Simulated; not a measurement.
# BiMo3: a trial structure relaxed, part 2 of 2

Where does BiMo3 go from the start given, TiAl3 (D0_22) type (I4/mmm, No. 139)?

DFT PBE, scalar-relativistic, plane waves, PAW. The steps go on from the part before.

**4. Relaxing cell and atoms**

Input file input.yaml:

```yaml
crystal:
  lattice:
    - [-1.976862559, 1.976862559, 4.5187103479]
    - [1.976862559, -1.976862559, 4.5187103479]
    - [1.976862559, 1.976862559, -4.5187103479]
  atoms:
    - { symbol: Bi, position: [0.0, 0.0, 0.0] }
    - { symbol: Mo, position: [0.5, 0.5, 0.0] }
    - { symbol: Mo, position: [0.25, 0.75, 0.5] }
    - { symbol: Mo, position: [0.75, 0.25, 0.5] }
basis:
  ecutwfc: 420
kpoints:
  mp_grid: { grid: [16, 16, 16] }
hamiltonian:
  xc: pbe
scf:
  occupations: { method: gaussian, width: 0.1 }
output:
  forces: true
  stress: true
  eigenvalues: true
  write_density: true
  write_potential: true
  elf: true
  volumetric_format: npy
relax:
  adjacent_minimum: "off"
  f_tol: 0.01
  max_steps: 80
  cell: { stress_tol: 0.05 }
```

Command:

```console
$ dft run input.yaml --threads 1 --pin off --max-ram 2560MiB --backend cpu --events-out ev --progress --plain --runs-dir out
```

The program printed:

```text
Warning: RAYON_NUM_THREADS=1 ignored (pool sized by the plan → 1); use --threads N
Engine: dft, x86_64-unknown-linux-gnu
Pseudopotentials: kind: paw
Pseudopotential: Bi, paw, valence charge 15, recommended cutoff 420 eV (normal), Bi.paw
Pseudopotential: Mo, paw, valence charge 14, recommended cutoff 420 eV (normal), Mo.paw
Functional definition: PBE
  parameter kappa = 0.804
  parameter beta = 0.06672455060314922
  exchange = pbe_x(kappa = kappa, mu = beta*pi^2/3)
  correlation = pbe_c(beta = beta)
Crystal: 4 atoms, lattice volume = 70.636 Å³
Basis set: ecut = 420 eV, 1379 PW (Γ), exchange–correlation on 72×72×72 points (8 copies of the dense FFT grid, shifted against one another)
Bands: 35, of which v1, the nominal top of the filled ones, is band 29 counted from 1 (28 counted from 0)
Symmetry: 16 space group operations
Space group: I4/mmm (ITA 139), of the structure as read, at distance tolerance 4.1e-5 Å
k-points: 349 of 4096
Non-local potential: Bi, projectors of the file, l = 0: 2, l = 1: 2, l = 2: 2, l = 3: 2
Non-local potential: Mo, projectors of the file, l = 0: 3, l = 1: 2, l = 2: 2, l = 3: 1
PAW form: soft (Blöchl's): semilocal exchange-correlation on the pseudo side does not see the compensation charge
PAW one-centre angular grid: Bi, 590 points (default); XC on 64 Gauss nodes
PAW one-centre angular grid: Mo, 590 points (default); XC on 64 Gauss nodes
Initial density: superposition of atomic densities (neutral atoms: chi_scale 0, normalization atom), corrected by the library's trained network
Initial wavefunctions: pseudopotential atomic-orbital guess
Functional: x = pbe(κ = 0.804, μ = 0.2195149727645171), c = pbe(β = 0.06672455060314922)
SCF iter   1: F=—  HF=-27262.085381 eV  |F-HF|=—  |Δ(HF+E_count)|=         —  Δρ=6.22e-3  dr2=1.24e-2  ethr=1.77e-3  ⟨swp⟩=5.6  Hψ=44261  notcnv=0
preconditioner: auto → Kerker (q_TF=auto, 2.632 Å⁻¹)  [metal: Δε(μ)=0.004 eV  Ē_g=10.953 eV  σ=0.100 eV  W_gap=0.02  n_scr=22 (ndim 8)  ℏωp=25.4 eV  f_vac=0.000  D(μ)=3.81/eV (n_scr^D=32)]
SCF iter   2: F=—  HF=-27262.085768 eV  |F-HF|=—  |Δ(HF+E_count)|=   3.87e-4  Δρ=3.34e-3  dr2=3.97e-3  ethr=2.18e-5  ⟨swp⟩=2.0  Hψ=16270  notcnv=0
SCF iter   3: F=—  HF=-27262.085679 eV  |F-HF|=—  |Δ(HF+E_count)|=   8.95e-5  Δρ=4.27e-4  dr2=7.21e-5  ethr=6.96e-6  ⟨swp⟩=2.5  Hψ=18655  notcnv=0
SCF iter   4: F=—  HF=-27262.085697 eV  |F-HF|=—  |Δ(HF+E_count)|=   1.86e-5  Δρ=8.61e-5  dr2=3.85e-6  ethr=1.26e-7  ⟨swp⟩=2.2  Hψ=19556  notcnv=0
SCF iter   5: F=—  HF=-27262.085698 eV  |F-HF|=—  |Δ(HF+E_count)|=   4.24e-7  Δρ=1.75e-5  dr2=1.62e-7  ethr=6.76e-9  ⟨swp⟩=2.4  Hψ=19606  notcnv=0
SCF iter   6: F=-27262.085698 eV  HF=-27262.085698 eV  |F-HF|=1.14e-9  |Δ(HF+E_count)|=   4.76e-9  Δρ=3.52e-6  dr2=7.05e-9  ethr=1.75e-10  ⟨swp⟩=11.5  Hψ=83315  notcnv=0
SCF 1 converged in 6 iterations: F = -27262.085698 eV  dr2 = 7.05e-9
relax step   1: F+E_penalty+E_count = -27262.08569755 eV  Δ(F+E_penalty+E_count) = +0.000e0 eV  max|allowed force component| = 6.072e-18 eV/Å  Δτ_max = 0.0000 Å  P = +0.086 GPa  Ω = 70.636 Å³  (6 SCF iters, dr2 threshold 1.00e-7 eV, accepted)
Crystal: 4 atoms, lattice volume = 70.781 Å³
Initial density: handed on by an earlier stage of this run
Initial wavefunctions: those handed on with the density
iter 1 solved again at ethr=2.62e-8 eV; its pass at ethr=3.10e-3 eV (dr2=1.49e-5 eV) is discarded
SCF iter   1: F=—  HF=-27262.085564 eV  |F-HF|=—  |Δ(HF+E_count)|=         —  Δρ=1.57e-4  dr2=1.24e-5  ethr=2.62e-8  ⟨swp⟩=3.0  Hψ=65587  notcnv=0
preconditioner: auto → Kerker (q_TF=auto, 2.632 Å⁻¹)  [metal: Δε(μ)=0.005 eV  Ē_g=10.953 eV  σ=0.100 eV  W_gap=0.03  n_scr=22 (ndim 8)  ℏωp=25.4 eV  f_vac=0.000  D(μ)=3.92/eV (n_scr^D=32)]
SCF iter   2: F=—  HF=-27262.085565 eV  |F-HF|=—  |Δ(HF+E_count)|=   8.26e-7  Δρ=9.56e-5  dr2=4.72e-6  ethr=2.18e-8  ⟨swp⟩=1.0  Hψ=12215  notcnv=0
SCF iter   3: F=—  HF=-27262.085564 eV  |F-HF|=—  |Δ(HF+E_count)|=   4.97e-7  Δρ=1.03e-5  dr2=8.52e-8  ethr=8.28e-9  ⟨swp⟩=2.4  Hψ=16115  notcnv=0
iter 4 did not close the SCF: its close was put off for the readings that it lacked (scf_convergence_deferred on its scf_iter line)
SCF iter   4: F=-27262.085564 eV  HF=-27262.085564 eV  |F-HF|=1.44e-9  |Δ(HF+E_count)|=   2.17e-8  Δρ=1.94e-6  dr2=2.47e-9  ethr=1.50e-10  ⟨swp⟩=2.1  Hψ=17600  notcnv=0
iter 5 did not close the SCF: its close was put off for the readings that it lacked (scf_convergence_deferred on its scf_iter line)
SCF iter   5: F=-27262.085564 eV  HF=-27262.085564 eV  |F-HF|=1.24e-10  |Δ(HF+E_count)|=  6.11e-10  Δρ=4.56e-7  dr2=2.08e-10  ethr=4.34e-12  ⟨swp⟩=2.2  Hψ=16871  notcnv=0
SCF iter   6: F=-27262.085564 eV  HF=-27262.085564 eV  |F-HF|=1.82e-11  |Δ(HF+E_count)|=  2.55e-11  Δρ=7.85e-8  dr2=2.55e-12  ethr=1.00e-12  ⟨swp⟩=5.0  Hψ=61969  notcnv=0
SCF 2 converged in 6 iterations: F = -27262.085564 eV  dr2 = 2.55e-12
relax step   2: F+E_penalty+E_count = -27262.08556440 eV  Δ(F+E_penalty+E_count) = +1.331e-4 eV  max|allowed force component| = 1.214e-17 eV/Å  Δτ_max = 0.0000 Å  P = -0.294 GPa  Ω = 70.781 Å³  energy of the carried Pulay correction = -4.421e-5 eV  (6 SCF iters, rejected (line search))
Crystal: 4 atoms, lattice volume = 70.672 Å³
iter 1 solved again at ethr=1.11e-8 eV; its pass at ethr=3.10e-3 eV (dr2=6.36e-6 eV) is discarded
SCF iter   1: F=—  HF=-27262.085697 eV  |F-HF|=—  |Δ(HF+E_count)|=         —  Δρ=1.05e-4  dr2=5.15e-6  ethr=1.11e-8  ⟨swp⟩=3.0  Hψ=66992  notcnv=0
preconditioner: auto → Kerker (q_TF=auto, 2.632 Å⁻¹)  [metal: Δε(μ)=0.005 eV  Ē_g=10.958 eV  σ=0.100 eV  W_gap=0.03  n_scr=22 (ndim 8)  ℏωp=25.4 eV  f_vac=0.000  D(μ)=3.91/eV (n_scr^D=32)]
SCF iter   2: F=—  HF=-27262.085699 eV  |F-HF|=—  |Δ(HF+E_count)|=   2.54e-6  Δρ=6.43e-5  dr2=2.08e-6  ethr=9.04e-9  ⟨swp⟩=1.0  Hψ=12215  notcnv=0
SCF iter   3: F=—  HF=-27262.085699 eV  |F-HF|=—  |Δ(HF+E_count)|=   2.33e-7  Δρ=6.43e-6  dr2=3.33e-8  ethr=3.64e-9  ⟨swp⟩=2.8  Hψ=18839  notcnv=0
SCF iter   4: F=—  HF=-27262.085699 eV  |F-HF|=—  |Δ(HF+E_count)|=   8.00e-9  Δρ=1.27e-6  dr2=9.77e-10  ethr=5.83e-11  ⟨swp⟩=2.0  Hψ=17131  notcnv=0
SCF iter   5: F=—  HF=-27262.085699 eV  |F-HF|=—  |Δ(HF+E_count)|=  3.13e-10  Δρ=2.99e-7  dr2=9.84e-11  ethr=1.71e-12  ⟨swp⟩=2.1  Hψ=17939  notcnv=0
SCF iter   6: F=-27262.085699 eV  HF=-27262.085699 eV  |F-HF|=3.64e-12  |Δ(HF+E_count)|=  2.18e-11  Δρ=5.25e-8  dr2=1.14e-12  ethr=1.00e-12  ⟨swp⟩=6.0  Hψ=56530  notcnv=0
SCF 3 converged in 6 iterations: F = -27262.085699 eV  dr2 = 1.14e-12
relax step   3: F+E_penalty+E_count = -27262.08569920 eV  Δ(F+E_penalty+E_count) = -1.651e-6 eV  max|allowed force component| = 1.214e-17 eV/Å  Δτ_max = 0.0000 Å  P = -0.008 GPa  Ω = 70.672 Å³  energy of the carried Pulay correction = -1.102e-5 eV  (6 SCF iters, accepted)
Initial wavefunctions: pseudopotential atomic-orbital guess (no wavefunctions were taken with the density)
iter 1 solved again at ethr=4.12e-8 eV; its pass at ethr=3.10e-3 eV (dr2=2.35e-5 eV) is discarded
SCF iter   1: F=—  HF=-27262.085707 eV  |F-HF|=—  |Δ(HF+E_count)|=         —  Δρ=3.38e-5  dr2=1.80e-8  ethr=4.12e-8  ⟨swp⟩=4.1  Hψ=81885  notcnv=0
preconditioner: auto → Kerker (q_TF=auto, 2.632 Å⁻¹)  [metal: Δε(μ)=0.005 eV  Ē_g=10.959 eV  σ=0.100 eV  W_gap=0.03  n_scr=22 (ndim 8)  ℏωp=25.4 eV  f_vac=0.000  D(μ)=3.91/eV (n_scr^D=32)]
SCF iter   2: F=—  HF=-27262.085710 eV  |F-HF|=—  |Δ(HF+E_count)|=   3.17e-6  Δρ=1.72e-5  dr2=4.58e-9  ethr=3.15e-11  ⟨swp⟩=2.8  Hψ=24126  notcnv=0
SCF iter   3: F=—  HF=-27262.085710 eV  |F-HF|=—  |Δ(HF+E_count)|=   4.93e-7  Δρ=1.38e-6  dr2=1.89e-10  ethr=8.03e-12  ⟨swp⟩=1.0  Hψ=12215  notcnv=0
iter 4 did not close the SCF: its close was put off for the readings that it lacked (scf_convergence_deferred on its scf_iter line)
SCF iter   4: F=-27262.085710 eV  HF=-27262.085710 eV  |F-HF|=1.82e-11  |Δ(HF+E_count)|=   3.07e-9  Δρ=1.06e-7  dr2=1.54e-11  ethr=1.00e-12  ⟨swp⟩=1.0  Hψ=12227  notcnv=0
iter 5 did not close the SCF: its close was put off for the readings that it lacked (scf_convergence_deferred on its scf_iter line)
SCF iter   5: F=-27262.085710 eV  HF=-27262.085710 eV  |F-HF|=3.64e-12  |Δ(HF+E_count)|=    0.00e0  Δρ=5.74e-8  dr2=4.96e-12  ethr=1.00e-12  ⟨swp⟩=1.0  Hψ=12215  notcnv=0
iter 6 did not close the SCF: its close was put off for the readings that it lacked (scf_convergence_deferred on its scf_iter line)
SCF iter   6: F=-27262.085710 eV  HF=-27262.085710 eV  |F-HF|=0.00e0  |Δ(HF+E_count)|=  3.64e-12  Δρ=2.14e-8  dr2=6.81e-13  ethr=1.00e-12  ⟨swp⟩=1.0  Hψ=12215  notcnv=0
iter 7 did not close the SCF: its close was put off for the readings that it lacked (scf_convergence_deferred on its scf_iter line)
SCF iter   7: F=-27262.085710 eV  HF=-27262.085710 eV  |F-HF|=1.09e-11  |Δ(HF+E_count)|=  3.64e-12  Δρ=7.68e-9  dr2=8.83e-14  ethr=1.00e-12  ⟨swp⟩=1.0  Hψ=12215  notcnv=0
SCF iter   8: F=-27262.085710 eV  HF=-27262.085710 eV  |F-HF|=3.64e-12  |Δ(HF+E_count)|=  1.09e-11  Δρ=9.16e-10  dr2=4.02e-16  ethr=1.00e-12  ⟨swp⟩=3.5  Hψ=39759  notcnv=0
SCF 4 converged in 8 iterations: F = -27262.085710 eV  dr2 = 4.02e-16
relax step   4: F+E_penalty+E_count = -27262.08571046 eV  Δ(F+E_penalty+E_count) = -1.126e-5 eV  max|allowed force component| = 8.674e-18 eV/Å  Δτ_max = 0.0000 Å  P = -0.008 GPa  Ω = 70.672 Å³  stress off target by 1.53e-2 GPa  SCF on the basis re-selected at this cell (its energy is not comparable with the rows above)  (8 SCF iters)
basis re-selected at this cell: Δ(F+E_penalty+E_count) = -1.126e-5 eV, ΔP = -0.000 GPa vs the last step (what re-selecting the basis moved, of the pressure what is left beyond the Pulay correction that the steps carried, after the strain that the cell walked since its last selection, with what the two solves' SCF thresholds leave and, on support functions, any second-order correction that the steps lacked; it is no measure of the basis error at this ecutwfc). This SCF's stress stands 1.53e-2 GPa from its target on what of the cell is left free (relax.cell.stress_tol is 5.00e-2 GPa) and its largest allowed force component is 8.67e-18 eV/Å (relax.f_tol is 1.00e-2 eV/Å): within both
SCF converged after 8 iterations
Free energy (F): -27262.085710 eV
Harris-Foulkes:  -27262.085710 eV  (|F-HF|=3.64e-12)
Internal energy: -27262.066143 eV  (E = F + TS)
E sigma→0 (E₀):  -27262.075927 eV
Entropy (-TS):   -0.019567 eV (-4.892 meV/atom)
Fermi energy:    19.602469 eV
--- Per-component energies (eV) ---
  E_band       = -191.553486
  E_kinetic    = 1630.029015
  E_local      = -3596.662510  (includes V_loc(G=0)·N_el)
  E_nonlocal   = 993.480776
  E_hartree    = 1167.175389
  E_xc         = -700.089648
  E_vxc        = -829.700884  (∫ρ·V_xc dr)
  E_paw        = -20271.384133  (= ΣΔE_a)
  E_vpaw       = -723.050347  (= ΣTr[D̂ρ^β])
  E_aug_tail   = -0.000314  (compensation charges beyond the density's cutoff)
  E_ewald      = -6484.614718
  E_smearing   = -0.019567  (= −TS)
  E_closure    = -0.000000  (closes the sum)
  Σ components = -27262.085710   (vs F -27262.085710, Δ=0.00e0)
--- Forces (eV/Å), atoms counted from 1 ---
  atom   1  Bi    -0.00000000     0.00000000    -0.00000000
  atom   2  Mo     0.00000000     0.00000000     0.00000000
  atom   3  Mo     0.00000000     0.00000000     0.00000000
  atom   4  Mo    -0.00000000     0.00000000     0.00000000
  max |Σ_I F_I| component: 1.39e-17 eV/Å
--- Stress (GPa, compression-positive) ---
       -0.015266       0.000000       0.000000
        0.000000      -0.015266       0.000000
        0.000000       0.000000       0.007530
  P = ⅓ Tr σ = -0.0077 GPa (-0.077 kbar)
--- Band table (eV; the first three rows and the last of 349) ---
  k-point 0: bands = ["-41.4356", "-41.2536", "-41.1868", "-15.7585", "-15.7585", "-15.7554", "-15.3966", "-15.3686", "-15.3686", "-15.1038", "-15.0634", "-15.0634", "-3.6568", "-3.6170", "-3.6082", "-3.5787", "-3.5787", "6.4851", "14.6302", "14.9136", "15.9805", "15.9805", "16.2028", "17.3992", "17.9503", "18.3670", "18.3670", "19.1141", "19.5463", "19.8075", "21.1687", "21.1687", "21.9358", "22.3217", "22.5705"]
  k-point 1: bands = ["-41.4321", "-41.2568", "-41.1869", "-15.7794", "-15.7330", "-15.7313", "-15.4303", "-15.3723", "-15.3384", "-15.1059", "-15.0934", "-15.0613", "-3.6527", "-3.6142", "-3.6048", "-3.5796", "-3.5785", "6.5521", "14.6852", "14.9845", "15.6631", "15.9680", "16.3391", "17.4496", "17.7888", "18.2470", "18.3999", "19.2351", "19.4751", "19.8748", "21.1468", "21.3519", "21.3825", "22.1272", "22.6973"]
  k-point 2: bands = ["-41.4219", "-41.2660", "-41.1875", "-15.8038", "-15.7037", "-15.6534", "-15.4767", "-15.3839", "-15.3019", "-15.1763", "-15.1124", "-15.0554", "-3.6445", "-3.6054", "-3.5952", "-3.5822", "-3.5780", "6.7406", "14.8358", "14.8612", "15.3828", "15.9304", "16.5663", "17.5261", "17.6125", "17.9544", "18.3399", "19.2681", "19.5400", "19.9910", "20.9993", "21.0107", "21.7669", "21.8736", "22.8205"]
  k-point 348: bands = ["-41.4241", "-41.2537", "-41.1985", "-15.7970", "-15.7970", "-15.5822", "-15.3902", "-15.3061", "-15.3061", "-15.2949", "-15.0842", "-15.0842", "-3.6561", "-3.6215", "-3.6165", "-3.5891", "-3.5891", "7.0053", "13.1293", "15.1331", "16.1748", "16.3293", "16.3293", "16.3713", "17.3668", "18.3490", "18.3490", "19.1172", "19.9726", "20.8316", "20.8316", "21.7118", "21.7118", "22.2693", "22.3054"]
--- Relaxed structure (3 steps of the walk, 2 accepted, 1 SCFs on fresh bases) ---
  F+E_penalty+E_count = -27262.08571046 eV   max|allowed force component| = 8.674e-18 eV/Å   (the final SCF, on the basis selected at the relaxed cell)
  cell:  # Å, volume = 70.6722 Å³
    - [-1.9769579481857613, 1.9769579481857613, 4.520578001247552]
    - [1.9769579481857613, -1.9769579481857613, 4.520578001247552]
    - [1.9769579481857613, 1.9769579481857613, -4.520578001247552]
  atoms:
    - { symbol: Bi, position: [9.51401984297311e-37, -2.1406544646689494e-37, 7.37336537830416e-37] }
    - { symbol: Mo, position: [0.49999999999999994, 0.49999999999999994, 1.6649534725202941e-37] }
    - { symbol: Mo, position: [0.24999999999999994, 0.75, 0.49999999999999994] }
    - { symbol: Mo, position: [0.75, 0.24999999999999994, 0.49999999999999994] }
```

It took 6.3 min on 1 thread of Intel Xeon Platinum 8259CL at 2.50GHz (Skylake/Cascade Lake), shared host; peak memory 0.92 GiB.

Step by step:

```csv
step,energy from step 1 (eV/cell),largest force component (eV/Å),pressure (GPa),volume (Å³)
1,0.0000,0.0000,0.09,70.64
2,0.0001,0.0000,-0.29,70.78
3,0.0000,0.0000,-0.01,70.67
4,0.0000,0.0000,-0.01,70.67
```

Step 1 is the start. Step 4 repeats the geometry before it on a plane-wave basis chosen anew for that cell, so its energy need not be comparable with the rows above. Step 2 was tried and not accepted.

Lengths and angles in the start's conventional setting:

|  | before | after | change |
| --- | --- | --- | --- |
| a (Å) | 3.954 | 3.954 | 0.0 % |
| b (Å) | 3.954 | 3.954 | 0.0 % |
| c (Å) | 9.037 | 9.041 | 0.0 % |
| volume (Å³/atom) | 17.66 | 17.67 | +0.1 % |
| shortest distance (Å) | 2.796 | 2.796 | 0.0 % |
| space group (0.01 Å) | I4/mmm | I4/mmm | same |

The run keeps the 16 symmetry operations of the start, so it could not have lowered the symmetry.

Axes a, b and c in the maps are those of this run's conventional cell (a, b, c = 3.954, 3.954, 9.041 Å).

Density in a lattice plane of the grid's cell (edges 3.95 and 9.04 Å, at 0.000 of the third edge), which holds Bi and Mo.

Ten even steps from ' ' (0.15 e/Å³) to '@' (8.25 e/Å³):
```
**==..          ..==
..                  
          ..        
        ==**==      
      ..######..    
        ==**==      
          ..        
..                  
**==..          ..==
####::          ::##
**==..          ..==
..                  
          ..        
        ==**==      
      ..######..    
        ==**==      
          ..        
..                  
**==..          ..==
@@##::          ::##
```
Columns run along the first of these edges and rows up along the second, over one cell in 10 and 20 even steps from the bottom left corner. Atoms in the plane (fractional): Bi at (0.00, 0.00), Mo at (0.00, 0.50), Mo at (0.50, 0.25), Mo at (0.50, 0.75).

ELF in the same plane.

Ten even steps from ' ' (0.08) to '@' (0.73):
```
  ::====--::--====::
======--......--====
----::  --++--  ::--
==--..--@@@@@@--..--
==--..**@@--@@**..--
====::--@@@@@@--::==
::--==::--++--::==--
------==::..::==----
@@@@++::::::::::++@@
::@@%%..........%%@@
@@@@++::::::::::++@@
------==::..::==----
::--==::--++--::==--
====::--@@@@@@--::==
==--..**@@--@@**..--
==--..--@@@@@@--..--
----::  --++--  ::--
======--......--====
  ::====--::--====::
==  ====--..--====  
```
Columns run along the first of these edges and rows up along the second, over one cell in 10 and 20 even steps from the bottom left corner. Atoms in the plane (fractional): Bi at (0.00, 0.00), Mo at (0.00, 0.50), Mo at (0.50, 0.25), Mo at (0.50, 0.75).

Both are smooth fields of the valence electrons: close to the nuclei they are not physical.

**5. Results**

What follows sums up all 2 parts. Changes of volume or cell count from the first structure of part 1.

Formation energies count from the elements, computed with the same settings in runs not shown here.

| quantity | value |
| --- | --- |
| cell (conventional) | a = 3.954 Å, b = 3.954 Å, c = 9.041 Å, α = 90.00°, β = 90.00°, γ = 90.00° |
| space group | I4/mmm (No. 139) |
| volume | 17.67 Å³/atom |
| gap on the mesh | none (metal) |
| formation energy from the elements | +0.636 eV/atom |

The space group stayed I4/mmm, and from the first guess the volume went from 18.81 to 17.67 Å³/atom. The formation energy of +0.64 eV/atom is positive, so the elements lie lower than this structure; another structure of the compound can lie lower. The runs treat Bi without spin-orbit coupling.
